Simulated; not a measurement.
# Ga2AsN: the cost of one run

Method: DFT PBE, scalar-relativistic, plane waves, PAW.

1 further run of the same task is left out (it didn't finish).

### Step 1. Starting point

The structure is tetragonal, space group P-4m2 (No. 115). The conventional cell has a = 3.693 Å, b = 3.693 Å, c = 5.223 Å, α = 90.00°, β = 90.00°, γ = 90.00°. Ga (site symmetry 2mm) has 2 As at 2.26 Å and 2 N at 2.26 Å as nearest neighbours. As (site symmetry -4m2) is surrounded by 4 Ga at 2.26 Å. Around N (site symmetry -4m2) lie 4 Ga at 2.26 Å.

As a file:

```cif
data_structure
_symmetry_space_group_name_H-M 'P 1'
_symmetry_Int_Tables_number 1
_cell_length_a 3.6934
_cell_length_b 3.6934
_cell_length_c 5.2233
_cell_angle_alpha 90.000
_cell_angle_beta 90.000
_cell_angle_gamma 90.000
_cell_volume 71.25
loop_
_atom_site_label
_atom_site_type_symbol
_atom_site_fract_x
_atom_site_fract_y
_atom_site_fract_z
_atom_site_occupancy
Ga1 Ga 0.00000 0.50000 0.25000 1
Ga2 Ga 0.50000 0.00000 0.75000 1
As1 As 0.00000 0.00000 0.50000 1
N1 N 0.50000 0.50000 0.00000 1
```

The start is an ordering of an alloy on its end members' structure types: elements ordered on the sites of the GaN type, As/N on N (P-4m2, No. 115).

### Step 2. A first look at the guess

input.yaml

```yaml
crystal:
  lattice:
    - [3.6934368, 0.0, 0.0]
    - [0.0, 3.6934368, 0.0]
    - [0.0, 0.0, 5.22330841]
  atoms:
    - { symbol: Ga, position: [0.0, 0.5, 0.25] }
    - { symbol: Ga, position: [0.5, 0.0, 0.75] }
    - { symbol: As, position: [0.0, 0.0, 0.5] }
    - { symbol: "N", position: [0.5, 0.5, 0.0] }
basis:
  ecutwfc: 420
kpoints:
  mp_grid: { grid: [6, 6, 4] }
hamiltonian:
  xc: pbe
scf:
  occupations: { method: gaussian, width: 0.1 }
  lower_state_search: "off"
output:
  forces: true
  stress: true
  eigenvalues: true
```

Run with:

```
$ dft run input.yaml --threads 1 --pin off --max-ram 2560MiB --backend cpu --events-out ev --progress --plain --runs-dir out
```

Q: Estimate wall time and peak memory on 1 thread of Intel Xeon 6975P-C (Granite Rapids), shared host.

About 3.2 s, with a peak of 0.35 GiB.
